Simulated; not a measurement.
# GaAs: the cost of one run

Program: an electronic-structure code. Level of theory: DFT PBE+D3(BJ), scalar-relativistic, plane waves, PAW. These are calculated values, not measurements.

9 further runs of the same task are left out: 1 that didn't finish, 8 set aside as unsound or not needed. Runs told in other sessions of the task aren't counted.

## Step 1: The system as given

The structure is trigonal, space group P3m1 (No. 156). Conventional cell: a = 4.024 Å, b = 4.024 Å, c = 28.000 Å, α = 90.00°, β = 90.00°, γ = 120.00°. Ga (site symmetry 3m) has 3 As at 2.40 Å in its first shell of neighbours. As (site symmetry 3m) has 3 Ga at 2.40 Å in its first shell of neighbours.

Structure file:

```
Ga As
1.0
     4.02415    0.00000    0.00000
    -2.01208    3.48502    0.00000
     0.00000    0.00000   28.00000
Ga As
1 1
Direct
  0.33333 0.66667 0.51049
  0.66667 0.33333 0.48951
```

This sheet was relaxed beforehand with the same method; its gap on the mesh is 1.23 eV.

## Step 2: Plan of the scan

Atoms count from 1 in the order of the input.

The upper layer of a bilayer is slid over the lower one; relaxed at each slide: nothing; the origin of the map has As4 above Ga1; the distance between the facing planes is held at 4.19 Å.

The axes are (1) slide of the upper layer along the first cell vector, from As4 above Ga1: 9 values from 0.000 to 0.889, periodic; (2) slide of the upper layer along the second cell vector, from As4 above Ga1: 9 values from 0.000 to 0.889, periodic.

Nothing else is relaxed. Points are written as (first, second).

The two vectors of the plane (Å): (4.024, 0.000, 0.000); (-2.012, 3.485, 0.000).

## Step 3: Point (0/9, 0/9) of the map's two axes

The cell repeats along c, and a dipole correction in the vacuum removes the field between the copies.

Input file input.yaml:

```yaml
crystal:
  lattice:
    - [4.0241507464, 0.0, 0.0]
    - [-2.0120753732, 3.4850167751, 0.0]
    - [0.0, 0.0, 18.675206461]
  atoms:
    - { symbol: Ga, position: [0.3333333333, 0.6666666667, 0.2724255414] }
    - { symbol: As, position: [0.6666666667, 0.3333333333, 0.2409611915] }
    - { symbol: Ga, position: [0.6666666667, 0.3333333333, 0.528251534] }
    - { symbol: As, position: [0.3333333333, 0.6666666667, 0.4967871841] }
basis:
  ecutwfc: 420
kpoints:
  mp_grid: { grid: [9, 9, 1] }
hamiltonian:
  xc: pbe
  pseudopotentials: { kind: paw, paw: { folder: soft_1 } }
  dispersion: d3bj
scf:
  occupations: { method: gaussian, width: 0.05 }
output:
  forces: true
  eigenvalues: true
efield:
  axis: 3
  dipole_correction: true
  ramp_width: 0.04
```

Run with:

```
> dft run input.yaml --threads 1 --pin off --max-ram 3072MiB --backend cpu --events-out ev --progress --plain --runs-dir out
```

What time and memory should one allow on 1 thread of Arm Neoverse V1, shared host?

About 14 s, with a peak of 0.43 GiB.
